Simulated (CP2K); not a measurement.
# SnSiH6 (Sn(SiH3)H3): PM6

Aim: the vertical ionisation energy of SnSiH6 (Sn(SiH3)H3) at PM6, from 2 runs. 

The calculation is run with CP2K 2026.2.

3 further runs of the same task are left out: 1 that didn't finish, 2 set aside as unsound or not needed.

### Step 1. The molecule

The species is SnSiH6 (8 atoms), meant as a singlet with charge 0. As SMILES, `[H][Sn]([H])([H])[SiH3]`. Geometry: a GFN2-xTB relaxation, a rough one for these elements and not checked as a minimum.

Bond lengths: Sn1–Si2 2.512 Å, Si2–H3 1.455 Å, Si2–H4 1.455 Å, Si2–H5 1.455 Å, Sn1–H6 1.672 Å, Sn1–H7 1.672 Å, Sn1–H8 1.672 Å. Some angles: Sn1–Si2–H3 108.6°, Sn1–Si2–H4 108.6°, Sn1–Si2–H5 108.6°, Si2–Sn1–H6 116.0°, Si2–Sn1–H7 116.0°, Si2–Sn1–H8 116.0°, H3–Si2–H4 110.3°, H3–Si2–H5 110.3°, H4–Si2–H5 110.3°, H6–Sn1–H7 102.2°.

### Step 2. Energy and forces at PM6

mol.inp reads:

```
&global
 project_name mol
 run_type ENERGY_FORCE
 print_level MEDIUM
&end global

&force_eval
 method QS
 &dft
  charge 0
  multiplicity 1
  # Quickstep
  &qs
   method PM6
   eps_default 1.0E-10
   &se
    &coulomb
     cutoff [angstrom] 50
     rc_range [angstrom] 0
    &end coulomb
    &exchange
     cutoff [angstrom] 50
     rc_range [angstrom] 0
    &end exchange
   &end se
  &end qs
  # no periodic images
  &poisson
   periodic NONE
   poisson_solver ANALYTIC
  &end poisson
  # self-consistent field
  &scf
   scf_guess ATOMIC
   eps_scf 1.0E-07
   max_scf 100
   added_mos 8
   &diagonalization
    algorithm STANDARD
   &end diagonalization
   &mixing
    method DIRECT_P_MIXING
    alpha 0.4
   &end mixing
  &end scf
  &print
   &moments
    periodic F
    reference COM
    max_moment 1
   &end moments
   &mo ON
    energies T
    occupation_numbers T
    ndigits 6
    &each
     qs_scf 0
    &end each
    add_last NUMERIC
   &end mo
   &hirshfeld OFF
   &end hirshfeld
  &end print
 &end dft
 &subsys
  &cell
   abc [angstrom] 18.9 18.6 19.7
   periodic NONE
  &end cell
  &coord
   Sn    -0.003120     0.007400    -1.154790
   Si     0.003630    -0.008670     1.357400
   H      0.802290     1.113430     1.826360
   H      0.580500    -1.264660     1.811960
   H     -1.368130     0.116380     1.825940
   H      1.497350    -0.006430    -1.893100
   H     -0.740220     1.322450    -1.878690
   H     -0.772300    -1.279890    -1.895070
  &end coord
  &topology
   &center_coordinates
   &end center_coordinates
  &end topology
 &end subsys
 # extra output
 &print
  &forces ON
  &end forces
 &end print
&end force_eval
```

The run is started by

```console
OMP_NUM_THREADS=1 cp2k.psmp -i mol.inp > mol.out 2>&1
```

Standard output (excerpt; [...] marks lines left out):

```text
CP2K| version string:                                       CP2K version 2026.2
[...]
 GLOBAL| Method name                                                        CP2K
[...]
 GLOBAL| Run type                                                   ENERGY_FORCE
[...]
                             - Atoms:                                          8
[...]
                             - Spherical basis functions:                     19
[...]
 Number of electrons:                                                         14
[...]
     1 P_Mix/Diag. 0.40E+00    0.0     0.79505884        -5.1739020520 -5.17E+00
[...]
    20 DIIS/Diag.  0.31E-07    0.0     0.00000005        -8.4258489539  5.33E-15
  *** SCF run converged in    20 steps ***
  Core-core repulsion energy [eV]:                            394.27224219261717
  Core Hamiltonian energy [eV]:                              -315.74431288614522
  Two-electron integral energy [eV]:                         -615.61387901703665
  Electronic energy [eV]:                                    -623.55125239466361
  Total energy [eV]:                                         -229.27901020204641
  Atomic reference energy [eV]:                               228.63669024456877
  Heat of formation [kcal/mol]:                               -14.81225127636832
[...]
 SE_DIPOLE| Moment [Debye]         -0.00050430       0.00135789      -0.20480956
 SE_DIPOLE| Derivative [a.u.]       0.00000000       0.00000000       0.00000000
 ENERGY| Total FORCE_EVAL ( QS ) energy [hartree]             -8.425848953904055
 FORCES| Atomic forces [hartree/bohr]
 FORCES|   Atom     x               y               z               |f|
 FORCES|      1  2.85216790E-04 -6.97637452E-04  1.07263230E-01   1.07265878E-01
 FORCES|      2 -3.10889480E-04  7.44122945E-04 -1.16194596E-01   1.16197395E-01
 FORCES|      3  6.25952268E-03  8.79196630E-03  5.59692390E-03   1.21575430E-02
 FORCES|      4  4.53616724E-03 -9.85508007E-03  5.47683700E-03   1.21529898E-02
 FORCES|      5 -1.07517489E-02  9.60408259E-04  5.59006683E-03   1.21561234E-02
 FORCES|      6  1.75677227E-02 -2.08614172E-04 -2.62674732E-03   1.77642395E-02
 FORCES|      7 -8.60086413E-03  1.53461014E-02 -2.45731459E-03   1.77627725E-02
 FORCES|      8 -8.98512690E-03 -1.50812672E-02 -2.64839905E-03   1.77536234E-02
 FORCES| Sum    -5.89805982E-17 -4.85722573E-17  1.11022302E-16
 FORCES| Total atomic force                                       1.34773613E-16
[...]
```

Wall time 0.82 s (1 thread of Intel Xeon 6975P-C (Granite Rapids), shared host); peak memory 0.19 GiB.

### Step 3. The doublet cation

mol.inp reads:

```
&GLOBAL
 PROJECT_NAME mol
 RUN_TYPE ENERGY_FORCE
 PRINT_LEVEL MEDIUM
&END GLOBAL

&FORCE_EVAL
 METHOD Quickstep
 &DFT
  CHARGE 1
  MULTIPLICITY 2
  LSD T
  &QS
   METHOD PM6
   EPS_DEFAULT 1.0E-10
   &SE
    &COULOMB
     CUTOFF [angstrom] 50
     RC_RANGE [angstrom] 0
    &END COULOMB
    &EXCHANGE
     CUTOFF [angstrom] 50
     RC_RANGE [angstrom] 0
    &END EXCHANGE
   &END SE
  &END QS
  &POISSON
   PERIODIC NONE
   POISSON_SOLVER ANALYTIC
  &END POISSON
  &SCF
   SCF_GUESS ATOMIC
   EPS_SCF 1.0E-07
   MAX_SCF 30
   &OT ON
    MINIMIZER DIIS
    PRECONDITIONER FULL_SINGLE_INVERSE
   &END OT
   &OUTER_SCF
    EPS_SCF 1.0E-07
    MAX_SCF 5
   &END OUTER_SCF
  &END SCF
  &PRINT
   &MOMENTS
    PERIODIC F
    REFERENCE COM
    MAX_MOMENT 1
   &END MOMENTS
   &MO_CUBES
    NLUMO 3
    NHOMO -1
    WRITE_CUBE F
   &END MO_CUBES
   &HIRSHFELD OFF
   &END HIRSHFELD
  &END PRINT
 &END DFT
 &SUBSYS
  &CELL
   ABC [angstrom] 18.9 18.6 19.7
   PERIODIC NONE
  &END CELL
  &COORD
   Sn    -0.003120     0.007400    -1.154790
   Si     0.003630    -0.008670     1.357400
   H      0.802290     1.113430     1.826360
   H      0.580500    -1.264660     1.811960
   H     -1.368130     0.116380     1.825940
   H      1.497350    -0.006430    -1.893100
   H     -0.740220     1.322450    -1.878690
   H     -0.772300    -1.279890    -1.895070
  &END COORD
  &TOPOLOGY
   &CENTER_COORDINATES
   &END CENTER_COORDINATES
  &END TOPOLOGY
 &END SUBSYS
 &PRINT
  &FORCES ON
  &END FORCES
 &END PRINT
&END FORCE_EVAL
```

The run is started by

```console
OMP_NUM_THREADS=1 cp2k.psmp mol.inp > mol.out
```

Standard output (excerpt; [...] marks lines left out):

```text
CP2K| version string:                                       CP2K version 2026.2
[...]
 GLOBAL| Method name                                                        CP2K
[...]
 GLOBAL| Run type                                                   ENERGY_FORCE
[...]
                             - Atoms:                                          8
[...]
                             - Spherical basis functions:                     19
[...]
 Number of electrons:                                                          7
[...]
     1 OT DIIS     0.80E-01    0.0     0.14157929        -6.0021821597 -6.00E+00
[...]
    15 OT DIIS     0.80E-01    0.0     0.00000006        -8.0687667831 -3.98E-12
  *** SCF run converged in    15 steps ***
  Core-core repulsion energy [eV]:                            394.27224219261717
  Core Hamiltonian energy [eV]:                              -292.85792187113424
  Two-electron integral energy [eV]:                         -641.95326100902116
  Electronic energy [eV]:                                    -613.83455237564476
  Total energy [eV]:                                         -219.56231018302765
  Atomic reference energy [eV]:                               228.63669024456877
  Heat of formation [kcal/mol]:                               209.26019203364567
[...]
 *** WARNING in qs_scf_post_se.F:140 :: Printing of MO cube files not ***
 *** implemented for Semi-Empirical method.                           ***
 ENERGY| Total FORCE_EVAL ( QS ) energy [hartree]             -8.068766783065717
 FORCES| Atomic forces [hartree/bohr]
 FORCES|   Atom     x               y               z               |f|
 FORCES|      1  1.44711445E-04 -3.41867880E-04  5.36607698E-02   5.36620539E-02
 FORCES|      2 -1.40149146E-04  3.21874008E-04 -5.18765829E-02   5.18777708E-02
 FORCES|      3  6.69704713E-03  9.55035732E-03 -8.06626943E-03   1.41818358E-02
 FORCES|      4  4.84238334E-03 -1.05118461E-02 -8.18657786E-03   1.41763057E-02
 FORCES|      5 -1.16053474E-02  1.12252304E-03 -8.06859717E-03   1.41790834E-02
 FORCES|      6  2.59285431E-02 -3.74218231E-04  7.43932035E-03   2.69772658E-02
 FORCES|      7 -1.26483477E-02  2.25501974E-02  7.68703374E-03   2.69737389E-02
 FORCES|      8 -1.32188408E-02 -2.23170195E-02  7.41090355E-03   2.69760747E-02
 FORCES| Sum     8.32667268E-17  4.85722573E-17  1.24900090E-16
 FORCES| Total atomic force                                       1.57774030E-16
[...]
```

Run time: 1.5 s. Hardware: 1 thread of Intel Xeon 6975P-C (Granite Rapids), shared host; peak memory 0.19 GiB.

### Step 4. What came out

Level: PM6.

| quantity | value |
| --- | --- |
| singlet SnSiH6: total energy | -8.42585 Eh |
| singlet SnSiH6: dipole moment | 0.20 D |
| singlet SnSiH6: HOMO energy | -9.81 eV |
| singlet SnSiH6: LUMO energy | 0.08 eV |
| singlet SnSiH6: HOMO–LUMO gap | 9.89 eV |
| singlet SnSiH6: heat of formation at this unrelaxed shape | -14.8 kcal/mol |
| singlet SnSiH6: largest force on an atom | 5.975 eV/Å |
| doublet cation: total energy | -8.06877 Eh |
| doublet cation: heat of formation at this unrelaxed shape | 209.3 kcal/mol |
| doublet cation: largest force on an atom | 2.759 eV/Å |
| vertical ionisation energy (to the doublet cation) | 9.717 eV |

What this shows: The vertical ionisation energy comes to 9.72 eV (938 kJ/mol). The largest force (singlet SnSiH6) is 5.98 eV/Å: the shape isn't a stationary point for this species at this level.
